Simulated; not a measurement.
# 3 C2H4 + 3 NH3 in a periodic box: molecular dynamics, part 2 of 2

The plan is to see how the packed molecules move, order and perhaps react. The start is relaxed first. Runs: 300 steps of 0.5 fs under a Langevin thermostat at 350 K; 400 steps of 0.75 fs under a Nosé-Hoover thermostat at 350 K. The molecules were packed at random to 0.687 g/cm³.

DFT PBE, plane waves, PAW, scalar-relativistic, no spin polarisation. The steps go on from the part before.

## Step 7: Positions and forces

Positions (Å) and forces (eV/Å):

```xyz
30
Lattice="6.887 0.000 0.000 0.000 6.887 0.000 0.000 0.000 6.887" Properties=species:S:1:pos:R:3:forces:R:3 pbc="T T T" time_fs=50.0 T=279 dE=0.9438
C     1.361    2.515    2.849    2.117   -0.386    0.832
C     0.442    2.577    1.935   -1.573    0.609    0.698
H     1.097    2.593    3.891    0.158    0.452    0.372
H     2.431    2.322    2.624   -0.481    0.091    0.074
H    -0.562    2.853    2.228   -0.543   -0.104    0.030
H     0.610    2.475    0.921    0.530   -0.198   -2.231
C     3.892    5.520    3.539    2.238   -1.232    1.378
C     3.024    5.966    2.717   -4.041    2.151   -2.274
H     3.945    5.973    4.526    0.291   -0.478    0.318
H     4.582    4.768    3.136    0.278    0.190    0.723
H     2.204    6.662    3.046    0.868   -0.338   -0.193
H     2.931    5.643    1.669    0.278   -0.246    0.348
C    -0.116    6.003    4.947   -0.702   -1.784   -0.483
C     0.086    7.260    5.148    1.118    3.004   -0.421
H    -0.017    5.579    3.961    0.273   -0.413   -0.281
H    -0.572    5.413    5.714   -0.113   -0.707    0.476
H     0.501    7.924    4.348   -0.457   -0.691    0.693
H    -0.082    7.747    6.100   -0.095    0.128    0.462
N     3.363    1.463    6.631    0.259    0.660    0.236
H     4.130    1.534    7.285    0.441    0.407    0.560
H     2.986    0.574    6.884   -0.553   -0.923   -0.129
H     3.853    1.356    5.756    0.001   -0.246   -0.709
N     6.414    6.111    1.698   -0.487   -0.130    0.852
H     5.804    6.733    2.233    0.519    0.124    0.038
H     7.278    6.552    1.420    0.011    0.400   -0.175
H     5.849    5.862    0.913   -0.193   -0.295   -0.884
N     2.884    4.462    6.831    0.688    1.356   -1.398
H     2.033    5.037    6.726    0.069   -0.709    0.025
H     3.337    4.572    5.896   -0.082    0.397    0.557
H     2.691    3.483    6.752   -0.818   -1.090    0.505
30
Lattice="6.887 0.000 0.000 0.000 6.887 0.000 0.000 0.000 6.887" Properties=species:S:1:pos:R:3:forces:R:3 pbc="T T T" time_fs=100.0 T=359 dE=0.7947
C     1.384    2.596    2.942   -1.399    0.478   -0.509
C     0.399    2.499    2.030    1.086   -0.395   -1.071
H     1.093    2.692    3.977    0.117    0.123    0.441
H     2.424    2.775    2.720    0.431   -0.285   -0.296
H    -0.660    2.476    2.235   -0.368   -0.050    0.608
H     0.589    2.360    0.935    0.218    0.375    0.699
C     3.720    5.511    3.662   -0.087    0.125   -0.327
C     3.119    6.155    2.646    0.137   -0.709   -0.126
H     3.543    5.636    4.725   -0.385    0.610    0.036
H     4.499    4.763    3.526    0.055   -0.052   -0.497
H     2.287    6.867    2.775    0.400   -0.211    0.118
H     3.376    5.831    1.597   -0.358    0.401    0.893
C    -0.061    5.741    4.790   -0.498    2.329    2.378
C     0.096    7.069    5.178    0.499   -2.475   -1.888
H     0.073    5.285    3.830    0.536    0.307   -0.848
H    -0.484    5.043    5.515   -0.025   -0.049    0.201
H     0.574    7.727    4.415   -0.549   -0.102    0.842
H    -0.146    7.442    6.187    0.157   -0.148   -0.483
N     3.535    1.550    6.633    1.806   -0.854   -1.072
H     4.542    1.803    6.810   -0.973    0.106    0.090
H     3.312    0.955    7.424   -0.157   -0.155    0.486
H     3.714    0.825    5.884   -0.569    0.798    0.494
N     6.130    6.072    1.589   -0.291   -0.614   -0.025
H     5.868    6.666    2.367   -0.425   -0.036    0.196
H     6.607    6.684    0.968    0.930    0.622   -0.699
H     5.293    5.815    1.060   -0.105   -0.043    0.369
N     2.947    4.552    6.869   -1.859    0.063   -0.046
H     1.929    4.774    7.028    0.866    0.067    0.502
H     2.889    4.643    5.859    0.503    0.199   -0.759
H     2.913    3.531    6.923    0.307   -0.425    0.295
30
Lattice="6.887 0.000 0.000 0.000 6.887 0.000 0.000 0.000 6.887" Properties=species:S:1:pos:R:3:forces:R:3 pbc="T T T" time_fs=150.0 T=310 dE=1.0363
C     1.436    2.763    2.981   -2.498   -0.235   -0.708
C     0.484    2.504    2.021    1.078    0.762    1.728
H     1.041    3.065    3.972    0.649    0.105   -0.433
H     2.499    2.700    2.819    0.449   -0.218   -0.037
H    -0.571    2.797    2.340    1.052   -0.778   -0.986
H     0.827    2.122    1.036   -0.712    0.385    0.332
C     3.802    5.663    3.810   -0.579    1.177   -1.264
C     3.019    6.031    2.733    0.905    0.232    2.570
H     4.174    6.362    4.626   -0.754   -0.822   -0.911
H     4.306    4.681    3.763   -0.274    0.361    0.199
H     2.483    6.994    2.617    0.420   -0.381    0.358
H     2.880    5.331    1.942   -0.118   -0.537   -0.559
C    -0.111    5.722    4.938    0.132    1.267   -2.111
C     0.281    7.016    5.163   -0.285   -2.202    0.741
H    -0.321    5.415    3.812    0.684    0.061    2.414
H    -0.262    5.002    5.769   -0.082    0.394   -0.559
H     0.583    7.735    4.386   -0.383   -0.223    0.314
H     0.404    7.244    6.237    0.236    0.520   -0.451
N     3.638    1.373    6.863    0.319    2.143   -0.565
H     4.496    1.869    6.558   -0.632   -0.425   -0.261
H     3.896    1.017    7.741    0.319   -0.783    1.788
H     3.449    0.583    6.293    0.002   -0.875   -0.932
N     5.869    5.844    1.562    0.380   -0.276    0.085
H     5.857    6.378    2.421   -0.309    0.115    0.207
H     6.195    6.504    0.877    0.124    0.255   -0.682
H     4.910    5.583    1.341    0.008    0.085   -0.130
N     2.758    4.426    6.737   -0.875   -1.231    2.287
H     1.912    4.828    7.205    0.706   -0.417   -0.647
H     2.745    4.718    5.786   -0.195   -0.015   -1.171
H     2.678    3.367    6.858    0.234    1.556   -0.618
```

Reading of run 1. Against a set 350 K the second half averages 321 K with a spread of 26 K (in equilibrium 30 atoms would scatter by about 52 K, over a far longer run). Over the second half H atoms stand 0.5 Å (root mean square) from where they began, and the farthest move is 1.2 Å.

## Step 8: Run 2

400 steps of 0.75 fs under a Nosé-Hoover thermostat at 350 K, starting from the last frame of an earlier run, with new velocities. H is given a mass of 2.014 u.

input.yaml

```yaml
accuracy: low
crystal:
  lattice:
    - [6.887311, 0.0, 0.0]
    - [0.0, 6.887311, 0.0]
    - [0.0, 0.0, 6.887311]
  atoms:
    - { symbol: C, position: [0.20848684, 0.401206, 0.43277424] }
    - { symbol: C, position: [0.07032632, 0.36351197, 0.29350887] }
    - { symbol: H, position: [0.15116819, 0.44497159, 0.57675141] }
    - { symbol: H, position: [0.36291469, 0.39197667, 0.4092644] }
    - { symbol: H, position: [-0.08284719, 0.40611561, 0.339686] }
    - { symbol: H, position: [0.12003714, 0.3081461, 0.15041594] }
    - { symbol: C, position: [0.5520036, 0.8221771, 0.55318853] }
    - { symbol: C, position: [0.43833243, 0.87570038, 0.39686073] }
    - { symbol: H, position: [0.60610604, 0.92374909, 0.67171656] }
    - { symbol: H, position: [0.62519735, 0.67963362, 0.54638262] }
    - { symbol: H, position: [0.36051367, 1.01549871, 0.37991582] }
    - { symbol: H, position: [0.41814712, 0.77397065, 0.28190301] }
    - { symbol: C, position: [-0.01614484, 0.83087939, 0.71698827] }
    - { symbol: C, position: [0.0408401, 1.01869401, 0.74957808] }
    - { symbol: H, position: [-0.04661351, 0.78630651, 0.55352752] }
    - { symbol: H, position: [-0.03797201, 0.72626865, 0.83758232] }
    - { symbol: H, position: [0.08458249, 1.12311908, 0.63683389] }
    - { symbol: H, position: [0.05865185, 1.05183193, 0.90557699] }
    - { symbol: "N", position: [0.5282077, 0.19930427, 0.99653509] }
    - { symbol: H, position: [0.65274417, 0.2713163, 0.95216906] }
    - { symbol: H, position: [0.56563309, 0.14762921, 1.12390872] }
    - { symbol: H, position: [0.50081316, 0.08470217, 0.91378229] }
    - { symbol: "N", position: [0.85208663, 0.84856316, 0.22680505] }
    - { symbol: H, position: [0.85042041, 0.9260757, 0.35147555] }
    - { symbol: H, position: [0.89953584, 0.94429644, 0.12738324] }
    - { symbol: H, position: [0.71287415, 0.8105683, 0.19470275] }
    - { symbol: "N", position: [0.40043391, 0.64270096, 0.97818954] }
    - { symbol: H, position: [0.27760001, 0.70107097, 1.04608107] }
    - { symbol: H, position: [0.39858028, 0.68502197, 0.84014613] }
    - { symbol: H, position: [0.38882044, 0.48890533, 0.99573283] }
basis:
  ecutwfc: 420.0
kpoints:
  mp_grid: { grid: [1, 1, 1] }
hamiltonian:
  xc: pbe
scf:
  occupations: { method: fermi_dirac, width: 0.05 }
  lower_state_search: "off"
md:
  timestep: 0.75
  n_steps: 400
  ensemble: nvt_nose_hoover
  temperature: 350.0
  initial_velocities: maxwell_boltzmann
  seed: 783368
  nose_hoover: { tau: 100.0, chain_length: 3 }
  masses: [{ species: H, mass: 2.014 }]
```

Command:

```bash
> dft run input.yaml --threads 1 --pin off --max-ram 3072MiB --backend cpu --events-out ev --progress --plain --runs-dir out
```

Log, cut to the lines that bear on the results:

```text
Warning: md: disabling space-group detection — thermal motion breaks the input geometry's symmetry, so no spatial operation reduces the k-mesh or symmetrises the density; time reversal is kept, so that k and −k are solved as one point where they differ and the mesh holds both, and exact [...]
Warning: RAYON_NUM_THREADS=1 ignored (pool sized by the plan → 1); use --threads N
[...]
Pseudopotentials: kind: paw
Pseudopotential: C, paw, valence charge 4, recommended cutoff 420 eV (normal), C.paw
Pseudopotential: H, paw, valence charge 1, recommended cutoff 420 eV (normal), H.paw
[...]
md step     4: t =     3.00 fs  T =   366.6 K  F+E_penalty+E_count = -2993.23358030 eV  E_kin = 1.374232 eV  conserved = -2991.85935514 eV  (8 SCF iters)
[...]
md step     6: t =     4.50 fs  T =   412.5 K  F+E_penalty+E_count = -2993.41054673 eV  E_kin = 1.546420 eV  conserved = -2991.86410237 eV  (4 SCF iters)
[...]
md step     8: t =     6.00 fs  T =   414.7 K  F+E_penalty+E_count = -2993.42203028 eV  E_kin = 1.554586 eV  conserved = -2991.86726857 eV  (4 SCF iters)
md step     9: t =     6.75 fs  T =   381.9 K  F+E_penalty+E_count = -2993.29639145 eV  E_kin = 1.431576 eV  conserved = -2991.86452130 eV  (4 SCF iters)
```

## Step 9: The log goes on: dynamics from the last frame of the run before

Output, continued, cut to the lines that bear on the results:

```text
md step    10: t =     7.50 fs  T =   337.0 K  F+E_penalty+E_count = -2993.12393827 eV  E_kin = 1.263285 eV  conserved = -2991.86023917 eV  (9 SCF iters)
[...]
md step    24: t =    18.00 fs  T =   403.4 K  F+E_penalty+E_count = -2993.37661595 eV  E_kin = 1.512306 eV  conserved = -2991.86264869 eV  (4 SCF iters)
[...]
  atom   4  H     -0.44409441    -0.34768813     0.55037201
  atom   5  H      0.69138483    -0.68078004     0.87897836
  atom   6  H      0.24335040     0.02521875    -0.02004828
  atom   7  C     -2.52651216    -0.66800247     0.59042415
  atom   8  C      0.23340293    -0.10568216    -0.30415497
[...]
--- MD trajectory: 400 steps, t = 0.0 → 300.0 fs ---
  final state: T = 386.5 K   F+E_penalty+E_count = -2993.44066357 eV   E_kin = 1.448853 eV
  conserved energy: peak-to-peak 1.190e-2 eV (3.966e-4 eV/atom) over 300.0 fs
```

It took 8.9 min on 1 thread of Arm Neoverse V1, shared host; peak memory 0.37 GiB.

## Step 10: What the atoms did

One step in 16; energies are changes from step 0; msd is the mean square displacement from the start, the centre of mass held:

| time (fs) | T (K) | potential energy change (meV/atom) | conserved energy change (meV/atom) | msd H (Å²) | msd N (Å²) | msd C (Å²) |
| --- | --- | --- | --- | --- | --- | --- |
| 0.0 | 350 | 0.0 | 0.00 | 0.000 | 0.000 | 0.000 |
| 12.0 | 378 | -3.7 | -0.09 | 0.042 | 0.002 | 0.007 |
| 24.0 | 337 | 1.6 | 0.07 | 0.107 | 0.010 | 0.024 |
| 36.0 | 383 | -4.5 | -0.04 | 0.208 | 0.018 | 0.042 |
| 48.0 | 372 | -3.2 | 0.00 | 0.318 | 0.029 | 0.071 |
| 60.0 | 376 | -3.9 | -0.07 | 0.413 | 0.045 | 0.116 |
| 72.0 | 413 | -8.7 | -0.08 | 0.539 | 0.072 | 0.144 |
| 84.0 | 346 | -0.5 | -0.05 | 0.637 | 0.107 | 0.197 |
| 96.0 | 346 | -0.6 | -0.02 | 0.731 | 0.151 | 0.228 |
| 108.0 | 264 | 9.6 | 0.14 | 0.904 | 0.208 | 0.239 |
| 120.0 | 290 | 6.3 | 0.10 | 0.988 | 0.269 | 0.276 |
| 132.0 | 282 | 7.2 | 0.07 | 1.125 | 0.331 | 0.309 |
| 144.0 | 343 | -0.6 | -0.05 | 1.311 | 0.401 | 0.297 |
| 156.0 | 410 | -9.1 | -0.12 | 1.421 | 0.453 | 0.332 |
| 168.0 | 321 | 2.4 | 0.04 | 1.533 | 0.508 | 0.372 |
| 180.0 | 402 | -7.8 | -0.03 | 1.686 | 0.549 | 0.371 |
| 192.0 | 335 | 0.8 | 0.05 | 1.800 | 0.579 | 0.397 |
| 204.0 | 432 | -11.4 | -0.05 | 1.872 | 0.622 | 0.430 |
| 216.0 | 369 | -3.5 | -0.05 | 2.025 | 0.629 | 0.478 |
| 228.0 | 365 | -3.2 | -0.03 | 2.056 | 0.667 | 0.537 |
| 240.0 | 364 | -3.2 | 0.00 | 2.189 | 0.718 | 0.597 |
| 252.0 | 330 | 0.7 | 0.13 | 2.353 | 0.731 | 0.628 |
| 264.0 | 333 | -0.2 | 0.10 | 2.454 | 0.799 | 0.732 |
| 276.0 | 320 | 0.8 | 0.04 | 2.571 | 0.866 | 0.793 |
| 288.0 | 380 | -7.5 | -0.10 | 2.765 | 0.921 | 0.878 |
| 300.0 | 387 | -8.9 | -0.08 | 2.942 | 0.996 | 0.945 |

time (fs), T (K) and a bar:
```
      0.0        350 ##########
     12.8        405 ######################
     26.2        404 ######################
     39.0        376 ################
     52.5        318 ###
     65.2        325 #####
     78.0        304 
     91.5        377 ################
    104.2        373 ###############
    117.8        342 ########
    130.5        306 
    143.2        354 ###########
    156.8        433 ############################
    169.5        359 ############
    182.2        412 ########################
    195.8        317 ###
    208.5        363 #############
    222.0        390 ###################
    234.8        414 ########################
    247.5        442 ##############################
    261.0        342 ########
    273.8        354 ###########
    287.2        369 ##############
    300.0        387 ##################
```

Pair distribution over the second half of the run:

| r (Å) | g H–H | g C–H | g H–N |
| --- | --- | --- | --- |
| 0.68 | 0.00 | 0.00 | 0.00 |
| 0.84 | 0.00 | 0.00 | 0.09 |
| 1.00 | 0.00 | 5.53 | 18.70 |
| 1.16 | 0.00 | 7.44 | 3.33 |
| 1.32 | 0.00 | 0.00 | 0.00 |
| 1.48 | 0.40 | 0.00 | 0.00 |
| 1.64 | 1.96 | 0.00 | 0.00 |
| 1.80 | 1.07 | 0.00 | 0.00 |
| 1.96 | 0.57 | 0.56 | 0.27 |
| 2.12 | 0.21 | 2.40 | 0.44 |
| 2.28 | 0.63 | 0.50 | 0.30 |
| 2.44 | 1.06 | 0.17 | 0.33 |
| 2.60 | 1.24 | 0.34 | 0.39 |
| 2.76 | 1.20 | 0.56 | 0.67 |
| 2.92 | 1.28 | 0.86 | 0.82 |
| 3.08 | 1.37 | 1.17 | 1.36 |
| 3.24 | 1.05 | 1.25 | 1.20 |
| 3.40 | 1.00 | 1.32 | 0.97 |

First peaks of g(r) (not always the tallest), and, where a minimum follows, the mean number of second-named atoms round a first-named one up to the next minimum:

| pair | peak (Å) | height | minimum (Å) | neighbours |
| --- | --- | --- | --- | --- |
| H–H | 1.64 | 2.0 | 2.12 | 1.5 |
| C–H | 1.08 | 11.9 | 1.32 | 2.0 |
| H–N | 1.00 | 18.7 | 1.24 | 0.4 |

## Step 11: Positions and forces

Positions (Å) and forces (eV/Å):

```xyz
30
Lattice="6.887 0.000 0.000 0.000 6.887 0.000 0.000 0.000 6.887" Properties=species:S:1:pos:R:3:forces:R:3 pbc="T T T" time_fs=99.8 T=305 dE=0.1362
C     1.467    2.997    2.634    2.186    0.913    2.848
C     0.232    2.809    2.291   -0.623    0.278   -0.441
H     1.662    3.453    3.636   -0.110   -0.247   -0.585
H     2.405    2.778    2.147   -0.032   -0.412   -0.673
H    -0.566    3.202    2.873   -0.776    0.076    0.591
H     0.011    2.471    1.329   -0.708   -0.860   -1.631
C     3.529    5.798    3.722   -0.408    0.064    1.294
C     2.637    6.557    3.118   -0.368    1.128   -0.368
H     3.617    5.736    4.796   -0.091    0.582    0.605
H     4.221    5.137    3.291    0.646   -0.900   -1.359
H     2.038    7.362    3.562    0.085   -0.589    0.487
H     2.476    6.560    2.058    0.295   -0.237   -0.871
C     0.151    5.542    5.004   -0.205   -1.635   -2.707
C     0.250    6.722    5.490   -0.142    2.703    0.812
H    -0.053    5.428    3.954    0.007   -0.083   -0.771
H     0.391    4.622    5.447   -0.122   -1.294    1.384
H     0.178    7.606    4.821   -0.185   -0.290    0.684
H     0.304    6.808    6.559    0.481    0.759    0.527
N     4.133    1.146    6.500   -3.006    1.636    0.912
H     4.760    0.628    5.971    1.640   -1.719   -1.070
H     3.409    0.502    6.908    1.004    0.414   -0.495
H     3.600    1.653    5.758    0.349   -0.263    0.647
N     5.843    5.687    1.445    0.019   -0.176    1.403
H     5.586    6.654    1.567   -0.021    0.483   -0.042
H     6.787    5.616    1.137    0.993    0.140   -0.085
H     5.297    5.310    0.712   -1.111   -0.510   -1.024
N     2.863    4.286    6.887   -1.283    1.680    0.463
H     2.001    4.484    7.484    1.472   -0.718   -1.109
H     2.612    4.180    5.913   -0.456    0.318   -0.289
H     3.290    3.423    7.113    0.469   -1.242    0.863
30
Lattice="6.887 0.000 0.000 0.000 6.887 0.000 0.000 0.000 6.887" Properties=species:S:1:pos:R:3:forces:R:3 pbc="T T T" time_fs=200.2 T=379 dE=-0.1406
C     1.241    2.801    2.529   -1.873    0.761    0.823
C    -0.114    2.591    2.566    1.281   -0.337   -1.518
H     1.831    3.404    3.235   -0.368   -0.324    0.244
H     1.806    2.540    1.657    0.188   -0.421   -0.557
H    -0.860    2.905    3.333    0.791   -0.209   -0.474
H    -0.480    2.099    1.597   -0.125    0.506    1.486
C     3.194    5.924    3.591   -1.494    0.266    0.131
C     2.728    6.850    2.716   -0.775   -1.025    0.857
H     2.464    5.285    4.138    0.238    0.512   -0.415
H     4.192    5.750    3.972    0.435    0.291   -0.642
H     1.614    6.988    2.563    1.223   -0.341    0.107
H     3.350    7.512    2.131    0.367    0.217   -0.085
C    -0.066    5.599    5.117    0.662    0.606   -0.734
C     0.451    6.735    5.668   -1.231   -2.383   -1.546
H    -0.229    5.495    4.013    0.236    0.114    0.852
H    -0.298    4.681    5.690   -0.088    0.610    0.040
H     0.749    7.552    5.018    0.024    0.330    0.282
H     0.444    6.714    6.727    0.530    0.660    1.165
N     4.431    1.155    6.130   -1.351   -0.795    0.009
H     4.306    0.125    6.381    0.633    1.428   -0.602
H     3.556    1.337    5.590    0.607    0.019    0.377
H     5.170    1.264    5.427   -0.063   -0.487    0.262
N     5.688    5.494    1.692    0.843    0.860   -0.218
H     6.005    6.486    1.640   -0.221   -0.607    0.296
H     6.566    4.934    1.620   -0.837    0.281   -0.287
H     5.099    5.401    0.844    0.456   -0.488    0.291
N     3.365    4.469    7.040   -0.726   -1.947   -2.749
H     3.226    4.676    7.973   -0.323    0.909    2.867
H     2.395    4.595    6.626    1.350   -0.438    0.282
H     3.592    3.426    7.083   -0.392    1.431   -0.542
30
Lattice="6.887 0.000 0.000 0.000 6.887 0.000 0.000 0.000 6.887" Properties=species:S:1:pos:R:3:forces:R:3 pbc="T T T" time_fs=300.0 T=387 dE=-0.2676
C     0.638    2.609    2.287    1.319    0.144    0.017
C    -0.432    2.118    2.904   -1.064    1.083   -1.289
H     1.682    2.288    2.515   -0.666   -0.195   -0.058
H     0.637    3.412    1.521   -0.444   -0.348    0.550
H    -0.534    1.261    3.524    0.691   -0.681    0.879
H    -1.420    2.545    2.647    0.243    0.025   -0.020
C     2.936    5.835    3.318   -2.526   -0.668    0.590
C     2.831    6.692    2.304    0.233   -0.106   -0.304
H     2.006    5.209    3.571    1.405    0.450   -0.420
H     3.717    5.813    4.079    0.248    0.115   -0.336
H     2.012    6.720    1.547    0.481   -0.090    0.835
H     3.652    7.376    2.139    0.241    0.326   -0.293
C    -0.073    5.739    5.342   -1.089    0.133   -0.805
C     0.751    6.601    5.887    2.246    0.496   -0.194
H    -0.032    5.454    4.301    0.086   -0.213   -0.328
H    -1.002    5.525    5.865   -0.024   -0.573    0.252
H     1.697    6.990    5.384   -1.188   -0.479    0.541
H     0.621    6.805    6.933   -0.072    0.683    0.548
N     4.274    1.736    5.877   -1.286   -0.461    1.423
H     3.239    1.639    6.050    1.032    0.240   -0.444
H     4.430    1.495    4.913    0.183   -0.452   -0.458
H     4.658    1.006    6.506    0.156    0.336   -0.744
N     6.143    5.807    2.040   -0.578   -1.855   -0.642
H     6.090    6.780    1.744   -0.242   -0.183   -0.292
H     6.903    5.358    1.508    0.110    0.568    0.336
H     5.343    5.218    1.644    0.526    1.450    0.424
N     3.785    4.333    7.068   -0.855    0.740    1.929
H     3.234    3.878    7.842    0.698    0.438   -0.967
H     3.113    4.914    6.570   -0.050   -0.001   -0.120
H     4.145    3.619    6.468    0.184   -0.921   -0.612
```

Reading of run 2. Against a set 350 K the second half averages 360 K with a spread of 35 K (in equilibrium 30 atoms would scatter by about 53 K, over a far longer run). The conserved energy strays from its start by at most 0.21 meV/atom, 0.5 % of the mean kinetic energy, which is good for a step of 0.75 fs. Over the second half H atoms stand 1.4 Å (root mean square) from where they began, and the farthest move is 2.9 Å.

## Step 12: Results

What follows sums up all 2 parts.

| quantity | value |
| --- | --- |
| relaxation of the start | 9 moves, 0.985 eV lower |
| run 1: length | 300 steps of 0.5 fs |
| run 1: temperature, first and last step | 338 and 310 K |
| run 1: temperature, second half | mean 321 K, from 259 to 388 K |
| run 1: potential energy, second half | +31 meV/atom from this run's first step |
| run 1: mean square displacement, second half | H 0.297, N 0.135, C 0.058 Å² |
| run 2: length | 400 steps of 0.75 fs |
| run 2: temperature, first and last step | 350 and 387 K |
| run 2: temperature, second half | mean 360 K, from 277 to 450 K |
| run 2: potential energy, second half | -3 meV/atom from this run's first step |
| run 2: largest change of the conserved energy | 0.21 meV/atom |
| run 2: mean square displacement, second half | H 2.1, N 0.681, C 0.561 Å² |

**Reading.** Mean temperatures of the second halves: 321 K, 360 K. In the last run: over the second half H atoms stand 1.4 Å (root mean square) from where they began, and the farthest move is 2.9 Å. A run of 300 fs with 30 atoms shows the motion but fixes no equilibrium value. The nuclei move classically, without zero-point motion, which matters most for hydrogen. Accuracy level and mesh were kept low to afford the steps.
